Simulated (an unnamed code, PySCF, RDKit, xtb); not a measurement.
# Solving C2HFMg2, step by step, part 2 of 2

Given the formula C2HFMg2 and nothing else, which arrangement of the atoms is the most stable in the gas at 298.15 K, and what are its properties?

xtb, the unnamed code and PySCF; isolated molecules. Earlier steps stand in the parts before.

### 11 Free energies and the winner

Energies in kcal/mol from c235; G adds the thermal terms to the PBE0-D3(BJ)/pcseg-1 energy. The columns left of the relaxed level are at the tight-binding geometries.

```
label                  SMILES     spin  HF/STO-3G  r2SCAN-D4/def2-SVP  PBE0-D3(BJ)/pcseg-1    G  share at equilibrium     T1
 c235    [CH][C][Mg][F][Mg] ‡  singlet        0.0                 0.0                  0.0  0.0                99.8 %  0.013
c786a  [CH][C]1[Mg][F][Mg]1 ‡  triplet       -3.9                -2.7                  2.9  3.6                 0.2 %      –
c971a     [F][Mg][C]#[C][MgH]  singlet      -57.9                 0.0                 10.8  8.4               < 0.1 %  0.012
```

‡ marks the bonded skeleton alone, with all bonds drawn single: no Lewis structure was assigned that passes a check against the bond lengths.

Lowest found: c235, `[CH][C][Mg][F][Mg]` ‡, a singlet of point group Cs. Bond lengths: C1–C2 1.221 Å, C1–Mg4 2.034 Å, F3–Mg4 1.864 Å, F3–Mg5 1.993 Å, C2–H6 1.073 Å. Angles: C2–C1–Mg4 178.6°, C1–Mg4–F3 153.3°, Mg4–F3–Mg5 99.3°, C1–C2–H6 179.7°.

```xyz
6

C    -0.4816   -0.8077   -0.1697
C    -1.4881   -1.3404    0.2698
F     2.9081    0.1453   -1.5801
Mg    1.1736    0.1234   -0.8970
Mg    3.1313    2.1103   -1.8312
H    -2.3699   -1.8144    0.6555
```

‡ marks the bonded skeleton alone, with all bonds drawn single: no Lewis structure was assigned that passes a check against the bond lengths.

### 12 Density, orbitals and dipole (PBE0/def2-TZVPD)

Contents of input.yaml:

```yaml
crystal:
  periodic: [false, false, false]
  atoms:
    - {symbol: C, position_ang: [-0.481590, -0.807717, -0.169706]}
    - {symbol: C, position_ang: [-1.488108, -1.340398, 0.269822]}
    - {symbol: F, position_ang: [2.908064, 0.145325, -1.580128]}
    - {symbol: Mg, position_ang: [1.173581, 0.123370, -0.897032]}
    - {symbol: Mg, position_ang: [3.131319, 2.110277, -1.831240]}
    - {symbol: H, position_ang: [-2.369906, -1.814418, 0.655496]}
basis:
  gaussian: {orbitals: def2-TZVPD}
output: {forces: true, orbitals: {seedname: orbitals}}
hamiltonian: {xc: {name: PBE0}}
```

Launch:

```bash
$ dft run input.yaml --threads 1 --pin off --max-ram 2610MiB --events-out events.jsonl --progress --plain --runs-dir runs
```

The program printed (excerpt; [...] marks lines left out):

```text
Warning: RAYON_NUM_THREADS=1 ignored (pool sized by the plan → 1); use --threads N
Functional definition: PBE0
  name "PBE0"
[...]
1212 factors; their error is unknown
[...]
mean field -15687.25143723 eV, -576.4958571172 hartree, gradient 2.5e-5 eV, S^2 0.000000; 0 other end points of the search recorded, 0 dependent functions left out
[...]
reference -15687.25147606 eV, -576.4958585443 hartree; 23, 23 occupied and 170, 170 virtual orbitals, 1212 factors
Total energy: -15687.25147606 eV, -576.4958585443 hartree
Atom 0 at    -0.481590    -0.807717    -0.169706 Å, force    -0.301737    -0.162889     0.132091 eV/Å
Atom 1 at    -1.488108    -1.340398     0.269822 Å, force     0.328260     0.158981    -0.142119 eV/Å
Atom 2 at     2.908064     0.145325    -1.580128 Å, force    -0.071313    -0.030055     0.030525 eV/Å
Atom 3 at     1.173581     0.123370    -0.897032 Å, force    -0.055636     0.000763     0.021673 eV/Å
Atom 4 at     3.131319     2.110277    -1.831240 Å, force    -0.079031    -0.069543     0.036847 eV/Å
Atom 5 at    -2.369906    -1.814418     0.655496 Å, force     0.179457     0.102744    -0.079018 eV/Å
Dipole moment:     0.281069     0.069842    -0.116130 e Å
```

Run time: 11 s. Hardware: 1 thread of Arm Neoverse V1, shared host.

### 13 Frequencies after a tight-binding relaxation (GFN2-xTB)

Contents of start.xyz:

```xyz
6
c235
C     -0.481590    -0.807717    -0.169706
C     -1.488108    -1.340398     0.269822
F      2.908064     0.145325    -1.580128
Mg     1.173581     0.123370    -0.897032
Mg     3.131319     2.110277    -1.831240
H     -2.369906    -1.814418     0.655496
```

Launch:

```bash
$ xtb start.xyz --gfn 2 --ohess tight
```

The program printed (excerpt; [...] marks lines left out):

```text
* xtb version 6.7.1
[...]
          :  # basis functions                  33          :
[...]
          :  # electrons                        20          :
[...]
          :  Hamiltonian                  GFN2-xTB          :
[...]
          :  net charge                          0          :
          :  unpaired electrons                  0          :
[...]
   *** convergence criteria satisfied after 23 iterations ***
[...]
   *** GEOMETRY OPTIMIZATION CONVERGED AFTER 13 ITERATIONS ***
[...]
   *** convergence criteria satisfied after 3 iterations ***
[...]
         ::                     SUMMARY                     ::
         :::::::::::::::::::::::::::::::::::::::::::::::::::::
         :: total energy             -10.614504840622 Eh    ::
         :: gradient norm              0.000384403884 Eh/a0 ::
         :: HOMO-LUMO gap              2.734624192653 eV    ::
         ::.................................................::
         :: SCC energy               -10.757913709818 Eh    ::
         :: -> isotropic ES            0.081899290789 Eh    ::
         :: -> anisotropic ES          0.004191658922 Eh    ::
         :: -> anisotropic XC          0.006072505855 Eh    ::
         :: -> dispersion             -0.002715674845 Eh    ::
         :: repulsion energy           0.143408869196 Eh    ::
         :: add. restraining           0.000000000000 Eh    ::
         :: total charge               0.000000000000 e     ::
         :::::::::::::::::::::::::::::::::::::::::::::::::::::
[...]
        10        2.0000           -0.3214017              -8.7458 (HOMO)
        11                         -0.2209062              -6.0112 (LUMO)
[...]
     #   Z          covCN         q      C6AA      α(0)
     1   6          1.785    -0.180    36.434     9.756
     2   6          1.917    -0.099    33.823     9.392
     3   9          1.273    -0.409    13.620     4.361
     4  12          2.425     0.356   107.876    24.215
     5  12          1.614     0.289   113.384    25.170
     6   1          0.927     0.043     2.415     2.430
[...]
          | TOTAL ENERGY              -10.614504840612 Eh   |
          | TOTAL ENTHALPY            -10.586585606324 Eh   |
          | TOTAL FREE ENERGY         -10.627400087878 Eh   |
          | GRADIENT NORM               0.000384487772 Eh/α |
[...]
```

### 14 Electronic excitations (TD-PBE0/def2-SVPD)

An in-house driver calls PySCF's response routines at TD-PBE0/def2-SVPD; it has no typed input.

The program printed:

```text
coarse grid: 7128 points
cycle   1  E = -575.9856770459  dE =  2.723e-01  |g| = 6.923e-01  |ddm| = 4.817e+00
cycle   2  E = -575.7771788197  dE =  2.085e-01  |g| = 1.272e+00  |ddm| = 1.977e+00
cycle   3  E = -576.0927133079  dE = -3.155e-01  |g| = 1.239e-01  |ddm| = 1.180e+00
cycle   4  E = -576.0961994089  dE = -3.486e-03  |g| = 5.306e-02  |ddm| = 3.773e-01
cycle   5  E = -576.0966572654  dE = -4.579e-04  |g| = 3.676e-02  |ddm| = 1.648e-01
cycle   6  E = -576.0970116030  dE = -3.543e-04  |g| = 2.199e-03  |ddm| = 7.222e-02
cycle   7  E = -576.0970130356  dE = -1.433e-06  |g| = 3.039e-04  |ddm| = 1.102e-02
final grid: 62456 points
cycle   8  E = -576.1568536115  dE = -1.795e-05  |g| = 3.429e-03  |ddm| = 3.757e-02
cycle   9  E = -576.1568527520  dE =  8.595e-07  |g| = 4.067e-03  |ddm| = 1.245e-02
cycle  10  E = -576.1568568979  dE = -4.146e-06  |g| = 6.360e-04  |ddm| = 6.005e-03
cycle  11  E = -576.1568569657  dE = -6.777e-08  |g| = 2.343e-04  |ddm| = 1.241e-03
cycle  12  E = -576.1568569758  dE = -1.013e-08  |g| = 1.171e-04  |ddm| = 4.619e-04
cycle  13  E = -576.1568569792  dE = -3.409e-09  |g| = 1.969e-05  |ddm| = 2.758e-04
cycle  14  E = -576.1568569793  dE = -1.071e-10  |g| = 1.339e-06  |ddm| = 7.247e-05
converged SCF energy = -576.1568569793

Static polarisability (au): isotropic 135.254, principal 94.940 108.485 202.338

Singlet excitations
state   eV       nm        f      main configurations
  1   3.1210    397.3   0.62217   H->L 0.98
  2   3.4399    360.4   0.27288   H->L+1 0.94
  3   3.9820    311.4   0.28634   H->L+2 0.94
  4   4.2892    289.1   0.17576   H->L+3 0.93
  5   4.5745    271.0   0.16703   H->L+4 0.93
  6   4.6535    266.4   0.00612   H-2->L 0.98
  7   4.6914    264.3   0.01360   H-1->L 0.97
  8   5.1470    240.9   0.01987   H->L+5 0.89

Triplet excitations (Tamm-Dancoff, eV): 1.1388 2.1403 3.0304
```

The roots found:

```csv
excited state,energy (eV),strength
1,3.121,0.6222
2,3.440,0.2729
3,3.982,0.2863
4,4.289,0.1758
5,4.574,0.1670
6,4.654,0.0061
7,4.691,0.0136
8,5.147,0.0199
```

### 15 NMR shieldings (GIAO PBE0/pcSseg-1)

An in-house driver calls PySCF's response routines at GIAO PBE0/pcSseg-1; it has no typed input.

The program printed:

```text
coarse grid: 7128 points
cycle   1  E = -576.2182923993  dE =  3.181e-01  |g| = 7.565e-01  |ddm| = 2.732e+00
cycle   2  E = -576.0145501737  dE =  2.037e-01  |g| = 1.335e+00  |ddm| = 1.804e+00
cycle   3  E = -576.3340262881  dE = -3.195e-01  |g| = 1.341e-01  |ddm| = 1.051e+00
cycle   4  E = -576.3378083949  dE = -3.782e-03  |g| = 5.552e-02  |ddm| = 1.485e-01
cycle   5  E = -576.3382099914  dE = -4.016e-04  |g| = 4.118e-02  |ddm| = 8.617e-02
cycle   6  E = -576.3386369231  dE = -4.269e-04  |g| = 2.281e-03  |ddm| = 3.457e-02
cycle   7  E = -576.3386383416  dE = -1.419e-06  |g| = 3.523e-04  |ddm| = 4.242e-03
final grid: 62456 points
cycle   8  E = -576.3783717680  dE = -2.131e-05  |g| = 4.027e-03  |ddm| = 1.614e-02
cycle   9  E = -576.3783716483  dE =  1.197e-07  |g| = 3.926e-03  |ddm| = 7.266e-03
cycle  10  E = -576.3783750586  dE = -3.410e-06  |g| = 7.541e-04  |ddm| = 3.672e-03
cycle  11  E = -576.3783751320  dE = -7.339e-08  |g| = 2.717e-04  |ddm| = 6.282e-04
cycle  12  E = -576.3783751460  dE = -1.400e-08  |g| = 1.070e-04  |ddm| = 2.739e-04
cycle  13  E = -576.3783751484  dE = -2.404e-09  |g| = 4.297e-05  |ddm| = 1.223e-04
cycle  14  E = -576.3783751488  dE = -4.452e-10  |g| = 2.631e-06  |ddm| = 4.097e-05
converged SCF energy = -576.3783751488

GIAO shielding tensors (ppm)
atom      isotropic    diamagn.    paramagn.     s11        s22        s33       span
  0 C       90.215     282.572    -192.357     -7.098     -6.085    283.829    290.927
  1 C       83.655     255.960    -172.305    -14.406    -13.342    278.714    293.120
  2 F      259.406     477.413    -218.007     86.236    205.043    486.939    400.703
  3 Mg     503.094     706.415    -203.321    406.220    431.246    671.816    265.596
  4 Mg     640.947     708.334     -67.387    598.431    622.104    702.306    103.875
  5 H       29.935      31.698      -1.763     24.355     24.358     41.093     16.739
```

Isotropic shieldings (absolute, not shifts):

| atoms | shielding (ppm) |
| --- | --- |
| C1 | 90.2 |
| C2 | 83.7 |
| F3 | 259.4 |
| Mg4 | 503.1 |
| Mg5 | 640.9 |
| H6 | 29.94 |

### 16 The cation at the same geometry (PBE0/def2-TZVPD)

input.yaml: that of step 12 with these lines changed.

```diff
@@ -10,4 +10,9 @@
 basis:
-  gaussian: {orbitals: def2-TZVPD}
-output: {forces: true, orbitals: {seedname: orbitals}}
-hamiltonian: {xc: {name: PBE0}}
+  gaussian:
+    orbitals: def2-TZVPD
+magnetization:
+  spin_polarized: true
+  initial_magnetization: 1
+hamiltonian:
+  xc: pbe0
+total_charge: 1
```

Launch:

```bash
$ dft run input.yaml --threads 1 --pin off --max-ram 2610MiB --events-out events.jsonl --progress --plain --runs-dir runs
```

The program printed:

```text
Warning: RAYON_NUM_THREADS=1 ignored (pool sized by the plan → 1); use --threads N
Functional definition: PBE0
  name "PBE0"
  parameter a = 0.25
  parameter kappa = 0.804
  parameter beta = 0.06672455060314922
  exchange = (1 - a)*pbe_x(kappa = kappa, mu = beta*pi^2/3) + a*exact_x
  correlation = pbe_c(beta = beta)
1212 factors; their error is unknown
mean field evaluation 1: about -15641.0934 eV, gradient 7.9e1 eV
mean field evaluation 2: about -15235.7164 eV, gradient 1.7e2 eV
mean field evaluation 4: about -15563.2224 eV, gradient 8.4e1 eV
mean field evaluation 8: about -15680.0742 eV, gradient 9.6e-1 eV
mean field evaluation 16: about -15680.1776 eV, gradient 1.3e-3 eV
mean field -15680.17763270 eV, -576.2358995957 hartree, gradient 5.3e-5 eV, S^2 0.750469; 0 other end points of the search recorded, 0 dependent functions left out
reference -15680.17768540 eV, -576.2359015321 hartree; 23, 22 occupied and 170, 171 virtual orbitals, 1212 factors
Total energy: -15680.17768540 eV, -576.2359015321 hartree
```

Wall time 17 s (1 thread of Arm Neoverse V1, shared host); peak memory 0.52 GiB.

Difference from the parent: 7.07 eV.

### 17 The anion at the same geometry (PBE0/def2-TZVPD)

Contents of input.yaml:

```yaml
crystal:
  periodic: [false, false, false]
  atoms:
    - symbol: C
      position_ang: [-0.481590, -0.807717, -0.169706]
    - symbol: C
      position_ang: [-1.488108, -1.340398, 0.269822]
    - symbol: F
      position_ang: [2.908064, 0.145325, -1.580128]
    - symbol: Mg
      position_ang: [1.173581, 0.123370, -0.897032]
    - symbol: Mg
      position_ang: [3.131319, 2.110277, -1.831240]
    - symbol: H
      position_ang: [-2.369906, -1.814418, 0.655496]
basis:
  gaussian:
    orbitals: def2-TZVPD
total_charge: -1
magnetization:
  spin_polarized: true
  initial_magnetization: 1
hamiltonian:
  xc: {name: PBE0}
scf:
  lower_state_search: off
```

Launch:

```bash
$ dft run input.yaml --threads 1 --pin off --max-ram 2610MiB --events-out events.jsonl --progress --plain --runs-dir runs
```

The program printed (excerpt; [...] marks lines left out):

```text
Warning: RAYON_NUM_THREADS=1 ignored (pool sized by the plan → 1); use --threads N
Functional definition: PBE0
  name "PBE0"
[...]
1212 factors; their error is unknown
[...]
mean field -15688.02295157 eV, -576.5242097463 hartree, gradient 6.3e-6 eV, S^2 0.774093; 0 other end points of the search recorded, 0 dependent functions left out
reference -15688.02299605 eV, -576.5242113811 hartree; 24, 23 occupied and 169, 170 virtual orbitals, 1212 factors
Total energy: -15688.02299605 eV, -576.5242113811 hartree
Checks for a lower state left out: stability, starts, cluster_reference, orbital_swaps, neighbouring_geometries, increment
```

Run time: 10 s. Hardware: 1 thread of Arm Neoverse V1, shared host.

Parent less the species with the added electron: 0.77 eV.

### 18 The triplet at the same geometry (PBE0/def2-TZVPD)

Contents of input.yaml:

```yaml
crystal:
  periodic: [false, false, false]
  atoms:
    - {symbol: C, position_ang: [-0.481590, -0.807717, -0.169706]}
    - {symbol: C, position_ang: [-1.488108, -1.340398, 0.269822]}
    - {symbol: F, position_ang: [2.908064, 0.145325, -1.580128]}
    - {symbol: Mg, position_ang: [1.173581, 0.123370, -0.897032]}
    - {symbol: Mg, position_ang: [3.131319, 2.110277, -1.831240]}
    - {symbol: H, position_ang: [-2.369906, -1.814418, 0.655496]}
basis:
  gaussian: {orbitals: def2-TZVPD}
magnetization: {spin_polarized: true, initial_magnetization: 2}
hamiltonian: {xc: pbe0}
```

Launch:

```bash
$ dft run input.yaml --threads 1 --pin off --max-ram 2610MiB --events-out events.jsonl --progress --plain --runs-dir runs
```

The program printed:

```text
Warning: RAYON_NUM_THREADS=1 ignored (pool sized by the plan → 1); use --threads N
Functional definition: PBE0
  name "PBE0"
  parameter a = 0.25
  parameter kappa = 0.804
  parameter beta = 0.06672455060314922
  exchange = (1 - a)*pbe_x(kappa = kappa, mu = beta*pi^2/3) + a*exact_x
  correlation = pbe_c(beta = beta)
1212 factors; their error is unknown
mean field evaluation 1: about -15663.6016 eV, gradient 5.6e1 eV
mean field evaluation 2: about -15352.7506 eV, gradient 1.4e2 eV
mean field evaluation 4: about -15665.7479 eV, gradient 4.6e1 eV
mean field evaluation 8: about -15685.9178 eV, gradient 4.7e-1 eV
mean field evaluation 16: about -15686.0138 eV, gradient 3.5e-3 eV
mean field -15686.01381884 eV, -576.4503754805 hartree, gradient 9.8e-6 eV, S^2 2.000606; 2 other end points of the search recorded, 0 dependent functions left out
reference -15686.01386377 eV, -576.4503771316 hartree; 24, 22 occupied and 169, 171 virtual orbitals, 1212 factors
Total energy: -15686.01386377 eV, -576.4503771316 hartree
```

It took 21 s on 1 thread of Arm Neoverse V1, shared host; peak memory 0.53 GiB.

It lies 1.24 eV above the singlet.

### 19 Stability of the closed-shell solution (PBE0/def2-SVP)

Contents of input.py:

```python
from pyscf import gto, dft

mol = gto.M(
    atom='''
C     -0.481590    -0.807717    -0.169706
C     -1.488108    -1.340398     0.269822
F      2.908064     0.145325    -1.580128
Mg     1.173581     0.123370    -0.897032
Mg     3.131319     2.110277    -1.831240
H     -2.369906    -1.814418     0.655496
''',
    basis='def2-svp',
    charge=0,
    max_memory=1860,
    verbose=3,
)

mf = dft.RKS(mol)
mf.xc = 'pbe0'
mf = mf.density_fit(auxbasis='def2-universal-jkfit')
mf.max_cycle = 100
mf.grids.level = 3
mf.kernel()
if not mf.converged:
    mf = mf.newton().run(mf.mo_coeff, mf.mo_occ)

etot = mf.e_tot
print(f'total energy: {etot:.8f} hartree')
mo_i, mo_e, stable_i, stable_e = mf.stability(internal=True, external=True, return_status=True)
print('stable: internal', stable_i, 'external', stable_e)
```

Launch:

```bash
$ OMP_NUM_THREADS=1 python input.py
```

The program printed:

```text
converged SCF energy = -576.146225569262
total energy: -576.14622557 hartree
<class 'pyscf.df.df_jk.DFRKS'> wavefunction is stable in the internal stability analysis
<class 'pyscf.df.df_jk.DFRKS'> wavefunction is stable in the real -> complex stability analysis
<class 'pyscf.df.df_jk.DFRKS'> wavefunction is stable in the RHF/RKS -> UHF/UKS stability analysis
stable: internal True external True
```

### 20 Summary of results

This closing draws on all 2 parts.

| quantity | value |
| --- | --- |
| lowest structure found | [CH][C][Mg][F][Mg] ‡, singlet, Cs |
| next finalist | [CH][C]1[Mg][F][Mg]1 ‡, triplet, 3.6 kcal/mol higher in G |
| share at equilibrium, among the finalists | 99.8 % |
| funnel | 53 starts, 15 minima at GFN2-xTB, 7 screening runs, 4 relaxed, 3 ranked |
| harmonic wavenumbers, lowest and highest (PBE0-D3(BJ)/pcseg-1) | 69 and 3472 cm⁻¹ |
| rotational constants, same geometry | 0.6394, 0.03884, 0.03662 cm⁻¹ |
| dipole moment (PBE0/def2-TZVPD) | 1.50 D |
| HOMO energy (PBE0/def2-TZVPD) | -5.31 eV |
| LUMO energy (PBE0/def2-TZVPD) | -2.10 eV |
| HOMO–LUMO gap (PBE0/def2-TZVPD) | 3.21 eV |
| lowest excitation (TD-PBE0/def2-SVPD) | 3.12 eV (f = 0.622) |
| lowest triplet excitation, same level, Tamm-Dancoff | 1.14 eV |
| vertical ionisation energy | 7.07 eV |
| vertical electron affinity | 0.77 eV |
| vertical triplet less singlet | +1.24 eV |

What this shows: The search ends on `[CH][C][Mg][F][Mg]` ‡. The margin, 3.6 kcal/mol, is modest. HF/STO-3G favours the singlet [F][Mg][C]#[C][MgH]; r2SCAN-D4/def2-SVP favours the triplet [CH][C]1[Mg][F][Mg]1 ‡. Lowest found is not proven lowest: the search is finite, and each finalist counts with one conformer. Patterns outside the rules of the enumeration were met only by chance. Bonds to the alkali or alkaline-earth atom are largely ionic, and its place along soft bends is ill-defined. The lowest isomer need not be the one that is made and kept in a bottle, which depends on barriers.

‡ marks the bonded skeleton alone, with all bonds drawn single: no Lewis structure was assigned that passes a check against the bond lengths.
